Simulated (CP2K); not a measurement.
# SiHBrOF (SMILES O[Si](F)Br) at PM6

Aim: the vertical ionisation energy of SiHBrOF at PM6, from 2 runs. 

The calculation is run with CP2K 2026.2.

1 further run of the same task is left out (it didn't finish).

## (1) The system as given

The species is SiHBrOF (5 atoms), meant as a doublet with charge 0. As SMILES, `O[Si](F)Br`. Geometry: relaxed at GFN2-xTB. This is one conformer, not always the lowest.

Bond lengths: O1–Si2 1.603 Å, Si2–F3 1.615 Å, Si2–Br4 2.222 Å, O1–H5 0.960 Å. Angles: O1–Si2–F3 106.3°, O1–Si2–Br4 112.4°, F3–Si2–Br4 103.8°, Si2–O1–H5 124.4°.

## (2) Energy and forces at PM6

File gas.inp:

```
&FORCE_EVAL
   METHOD Quickstep
   &DFT
      MULTIPLICITY 2
      UNRESTRICTED_KOHN_SHAM T
      &QS
         METHOD PM6
         EPS_DEFAULT 1.0E-10
         &SE
            &COULOMB
               CUTOFF [angstrom] 50
               RC_RANGE [angstrom] 0
            &END
            &EXCHANGE
               CUTOFF [angstrom] 50
               RC_RANGE [angstrom] 0
            &END
         &END
      &END
      &POISSON
         PERIODIC NONE
         POISSON_SOLVER ANALYTIC
      &END
      &SCF
         SCF_GUESS ATOMIC
         EPS_SCF 1.0E-06
         MAX_SCF 100
         ADDED_MOS 8
         &DIAGONALIZATION
            ALGORITHM STANDARD
         &END
         &MIXING
            METHOD DIRECT_P_MIXING
            ALPHA 0.4
         &END
      &END
      &PRINT
         &MOMENTS
            PERIODIC F
            REFERENCE COM
            MAX_MOMENT 1
         &END
         &MO ON
            ENERGIES T
            OCCUPATION_NUMBERS T
            NDIGITS 6
            &EACH
               QS_SCF 0
            &END
            ADD_LAST NUMERIC
         &END
         &HIRSHFELD OFF
         &END
      &END
   &END
   ! structure
   &SUBSYS
      &CELL
         ABC 13.4 12.3 11.9
         PERIODIC NONE
      &END
      &COORD
         O      5.795005     7.230285     6.884090
         Si     7.260565     6.587385     6.796640
         F      7.047595     5.010665     6.521620
         Br     8.388895     7.289335     5.015910
         H      5.011105     6.850205     6.481890
      &END
   &END
   ! extra output
   &PRINT
      &FORCES ON
      &END
   &END
&END
&GLOBAL
   PROJECT gas
   RUN_TYPE ENERGY_FORCE
   PRINT_LEVEL MEDIUM
&END
```

The run is started by

```
$ OMP_NUM_THREADS=1 cp2k.psmp gas.inp > gas.out
```

The log of the run:

```text
CP2K| version string:                                       CP2K version 2026.2
[...]
 GLOBAL| Method name                                                        CP2K
[...]
 GLOBAL| Run type                                                   ENERGY_FORCE
[...]
                             - Atoms:                                          5
[...]
                             - Spherical basis functions:                     27
[...]
 Number of electrons:                                                         13
[...]
     1 P_Mix/Diag. 0.40E+00    0.0     0.47298791       -36.1788736554 -3.62E+01
[...]
    19 DIIS/Diag.  0.14E-06    0.0     0.00000094       -39.6867349023 -1.04E-11
  *** SCF run converged in    19 steps ***
  Core-core repulsion energy [eV]:                           1172.47593135385682
  Core Hamiltonian energy [eV]:                             -1796.67851310201900
  Two-electron integral energy [eV]:                         -911.45679138551634
  Electronic energy [eV]:                                   -2252.40690879477734
  Total energy [eV]:                                        -1079.93097744092051
  Atomic reference energy [eV]:                              1073.44195216561820
  Heat of formation [kcal/mol]:                              -149.64048959949761
[...]
 SE_DIPOLE| Moment [Debye]          1.24083551      -0.45417957      -0.56158860
 SE_DIPOLE| Derivative [a.u.]       0.00000000       0.00000000       0.00000000
 ENERGY| Total FORCE_EVAL ( QS ) energy [hartree]            -39.686734902340241
 FORCES| Atomic forces [hartree/bohr]
 FORCES|   Atom     x               y               z               |f|
 FORCES|      1 -8.97064321E-03 -8.45709897E-03 -4.21521829E-03   1.30293142E-02
 FORCES|      2  1.93170271E-02 -1.21422361E-02 -3.12041743E-02   3.86559430E-02
 FORCES|      3  4.19267969E-03  1.05295736E-02  1.03104960E-02   1.53217757E-02
 FORCES|      4 -4.85464405E-03 -1.72635134E-03  1.84306729E-02   1.91373342E-02
 FORCES|      5 -9.68441950E-03  1.17961128E-02  6.67822365E-03   1.66593796E-02
 FORCES| Sum    -7.21644966E-16 -5.68989300E-16 -2.77555756E-16
 FORCES| Total atomic force                                       9.59977853E-16
[...]
```

Run time: 0.24 s. Hardware: 1 thread of Arm Neoverse V2, shared host.

## (3) The singlet cation, same level

File calc.inp:

```
&GLOBAL
 PROJECT calc
 RUN_TYPE ENERGY_FORCE
 PRINT_LEVEL MEDIUM
&END GLOBAL
&FORCE_EVAL
 METHOD Quickstep
 &DFT
  CHARGE 1
  MULTIPLICITY 1
  &QS
   METHOD PM6
   EPS_DEFAULT 1.0E-10
   &SE
    &COULOMB
     CUTOFF [angstrom] 50
     RC_RANGE [angstrom] 0
    &END COULOMB
    &EXCHANGE
     CUTOFF [angstrom] 50
     RC_RANGE [angstrom] 0
    &END EXCHANGE
   &END SE
  &END QS
  &POISSON
   PERIODIC NONE
   POISSON_SOLVER ANALYTIC
  &END POISSON
  &SCF
   SCF_GUESS ATOMIC
   EPS_SCF 1.0E-06
   MAX_SCF 150
   &DIAGONALIZATION
    ALGORITHM STANDARD
   &END DIAGONALIZATION
   &MIXING
    METHOD DIRECT_P_MIXING
    ALPHA 0.4
   &END MIXING
  &END SCF
  &PRINT
   &MOMENTS
    PERIODIC F
    REFERENCE COM
    MAX_MOMENT 1
   &END MOMENTS
   &MO ON
    ENERGIES T
    OCCUPATION_NUMBERS T
    NDIGITS 6
    &EACH
     QS_SCF 0
    &END EACH
    ADD_LAST NUMERIC
   &END MO
   &HIRSHFELD OFF
   &END HIRSHFELD
  &END PRINT
 &END DFT
 &SUBSYS
  &CELL
   ABC [angstrom] 13.4 12.3 11.9
   PERIODIC NONE
  &END CELL
  &COORD
   O      5.795005     7.230285     6.884090
   Si     7.260565     6.587385     6.796640
   F      7.047595     5.010665     6.521620
   Br     8.388895     7.289335     5.015910
   H      5.011105     6.850205     6.481890
  &END COORD
 &END SUBSYS
 &PRINT
  &FORCES ON
  &END FORCES
 &END PRINT
&END FORCE_EVAL
```

The run is started by

```
$ OMP_NUM_THREADS=1 cp2k.psmp -i calc.inp -o calc.out
```

The log of the run:

```text
CP2K| version string:                                       CP2K version 2026.2
[...]
 GLOBAL| Method name                                                        CP2K
[...]
 GLOBAL| Run type                                                   ENERGY_FORCE
[...]
                             - Atoms:                                          5
[...]
                             - Spherical basis functions:                     27
[...]
 Number of electrons:                                                         24
[...]
     1 P_Mix/Diag. 0.40E+00    0.0     0.77904894       -36.5176519103 -3.65E+01
[...]
    17 DIIS/Diag.  0.11E-06    0.0     0.00000041       -39.4043255830 -7.77E-12
  *** SCF run converged in    17 steps ***
  Core-core repulsion energy [eV]:                           1172.47593135385682
  Core Hamiltonian energy [eV]:                             -1762.97229389870449
  Two-electron integral energy [eV]:                         -963.49973300314366
  Electronic energy [eV]:                                   -2244.72216040027615
  Total energy [eV]:                                        -1072.24622904641956
  Atomic reference energy [eV]:                              1073.44195216561820
  Heat of formation [kcal/mol]:                                27.57403236867342
[...]
 SE_DIPOLE| Moment [Debye]          1.78934639       0.04354215      -5.29689286
 SE_DIPOLE| Derivative [a.u.]       0.00000000       0.00000000       0.00000000
 ENERGY| Total FORCE_EVAL ( QS ) energy [hartree]            -39.404325582951842
 FORCES| Atomic forces [hartree/bohr]
 FORCES|   Atom     x               y               z               |f|
 FORCES|      1  1.92731472E-02 -1.15908366E-02 -1.04429612E-03   2.25142677E-02
 FORCES|      2  1.26972985E-02 -1.64694579E-02 -6.66516783E-02   6.98205604E-02
 FORCES|      3  7.85888011E-03  3.19938172E-02  1.61869618E-02   3.67067305E-02
 FORCES|      4 -2.27902028E-02 -1.16934338E-02  4.83318045E-02   5.47000281E-02
 FORCES|      5 -1.70391231E-02  7.75991109E-03  3.17720805E-03   1.89905920E-02
 FORCES| Sum    -4.16333634E-16 -1.94289029E-16  8.32667268E-17
 FORCES| Total atomic force                                       4.66921053E-16
[...]
```

Wall time 0.22 s (1 thread of Arm Neoverse V2, shared host).

## (4) Outcome

At PM6:

```
                                                  quantity            value
                             doublet SiHBrOF: total energy     -39.68673 Eh
                            doublet SiHBrOF: dipole moment           1.44 D
       doublet SiHBrOF: HOMO energy (highest over α and β)         -7.80 eV
        doublet SiHBrOF: LUMO energy (lowest over α and β)         -2.05 eV
doublet SiHBrOF: heat of formation at this unrelaxed shape  -149.6 kcal/mol
                 doublet SiHBrOF: largest force on an atom       1.988 eV/Å
                              singlet cation: total energy     -39.40433 Eh
                               singlet cation: HOMO energy        -15.75 eV
 singlet cation: heat of formation at this unrelaxed shape    27.6 kcal/mol
                  singlet cation: largest force on an atom       3.590 eV/Å
        vertical ionisation energy (to the singlet cation)         7.685 eV
```

The vertical ionisation energy comes to 7.68 eV (177 kcal/mol). The largest force (doublet SiHBrOF) is 1.99 eV/Å: the shape isn't a stationary point for this species at this level. Only the singlet of the ionised species was computed; a triplet could lie lower.
